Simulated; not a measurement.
**Li3Ru2: one candidate of a structure search**

The task: take a trial cell of Li3Ru2 to zero force and stress.

Method: DFT PBE, scalar-relativistic, plane waves, PAW.

### Step 1. The system as given

Symmetry: P4/mmm, No. 123, tetragonal system. Conventional cell: a = 4.143 Å, b = 4.143 Å, c = 4.231 Å, α = 90.00°, β = 90.00°, γ = 90.00°. Li (site symmetry 4mm) has 2 Li at 2.07 to 2.16 Å and 4 Ru at 2.34 Å as nearest neighbours. Li (site symmetry 4/mmm) has 4 Ru at 2.07 Å as nearest neighbours. Ru (site symmetry mmm) is surrounded by 6 Li at 2.07 to 2.34 Å.

Structure file:

```cif
data_structure
_symmetry_space_group_name_H-M 'P4/mmm'
_symmetry_Int_Tables_number 123
_cell_length_a 4.1428
_cell_length_b 4.1428
_cell_length_c 4.2306
_cell_angle_alpha 90.000
_cell_angle_beta 90.000
_cell_angle_gamma 90.000
_cell_volume 72.61
loop_
_atom_site_label
_atom_site_type_symbol
_atom_site_symmetry_multiplicity
_atom_site_Wyckoff_symbol
_atom_site_fract_x
_atom_site_fract_y
_atom_site_fract_z
_atom_site_occupancy
Li1 Li 2 g 0.00000 0.00000 0.25529 1
Li2 Li 1 c 0.50000 0.50000 0.00000 1
Ru1 Ru 2 f 0.00000 0.50000 0.00000 1
```

The cell is invented: random cell by space group and Wyckoff sites (P4/mmm, No. 123). Lengths come from tabulated atomic sizes and are only a guess.

### Step 2. Probe: one point on a coarse mesh

File input.yaml:

```yaml
crystal:
  lattice:
    - [4.14284896, 0.0, 0.0]
    - [0.0, 4.14284896, 0.0]
    - [0.0, 0.0, 4.2306127]
  atoms:
    - { symbol: Li, position: [0.0, 0.0, 0.25528512] }
    - { symbol: Li, position: [0.0, 0.0, 0.74471488] }
    - { symbol: Li, position: [0.5, 0.5, 0.0] }
    - { symbol: Ru, position: [0.0, 0.5, 0.0] }
    - { symbol: Ru, position: [0.5, 0.0, 0.0] }
basis:
  ecutwfc: 420
kpoints:
  mp_grid: { grid: [4, 4, 4] }
hamiltonian:
  xc: pbe
scf:
  occupations: { method: gaussian, width: 0.1 }
  lower_state_search: "off"
output:
  forces: true
  stress: true
  eigenvalues: true
```

Launch:

```console
$ dft run input.yaml --threads 1 --pin off --max-ram 2048MiB --backend cpu --events-out ev --progress --plain --runs-dir out
```

The log of the run (excerpt; [...] marks lines left out):

```text
Warning: RAYON_NUM_THREADS=1 ignored (pool sized by the plan → 1); use --threads N
[...]
Pseudopotentials: kind: paw
Pseudopotential: Li, paw, valence charge 3, recommended cutoff 420 eV (normal), Li.paw
Pseudopotential: Ru, paw, valence charge 16, recommended cutoff 420 eV (normal), Ru.paw
Functional definition: PBE
[...]
Crystal: 5 atoms, lattice volume = 72.611 Å³
Basis set: ecut = 420 eV, 1383 PW (Γ), exchange–correlation on 60×60×60 points (8 copies of the dense FFT grid, shifted against one another)
Bands: 26, of which v1, the nominal top of the filled ones, is band 21 counted from 1 (20 counted from 0)
Symmetry: 16 space group operations
Space group: P4/mmm (ITA 123), of the structure as read, at distance tolerance 4.2e-5 Å
[...]
SCF converged after 8 iterations
Free energy (F): -12363.713559 eV
[...]
E sigma→0 (E₀):  -12363.691681 eV
Entropy (-TS):   -0.043755 eV (-8.751 meV/atom)
Fermi energy:    8.896817 eV
[...]
--- Forces (eV/Å), atoms counted from 1 ---
  atom   1  Li     0.00000000     0.00000000     1.61778051
  atom   2  Li     0.00000000     0.00000000    -1.61778051
  atom   3  Li     0.00000000     0.00000000     0.00000000
  atom   4  Ru     0.00000000     0.00000000     0.00000000
  atom   5  Ru     0.00000000    -0.00000000     0.00000000
[...]
--- Stress (GPa, compression-positive) ---
       18.869319       0.000000       0.000000
        0.000000      18.869319       0.000000
        0.000000       0.000000       7.154115
  P = ⅓ Tr σ = 14.9643 GPa (149.643 kbar)
--- Band table (eV; the first three rows and the last of 18) ---
[... band rows left out ...]
[...]
```

Run time: 2.7 s. Hardware: 1 thread of Arm Neoverse V1, shared host; peak memory 0.32 GiB.

The probe gives pressure 15.0 GPa, largest force 1.62 eV/Å, gap on this mesh none (metal). A guess like this is first relaxed loosely on the coarse mesh.

(Continued in part 2 of 4.)
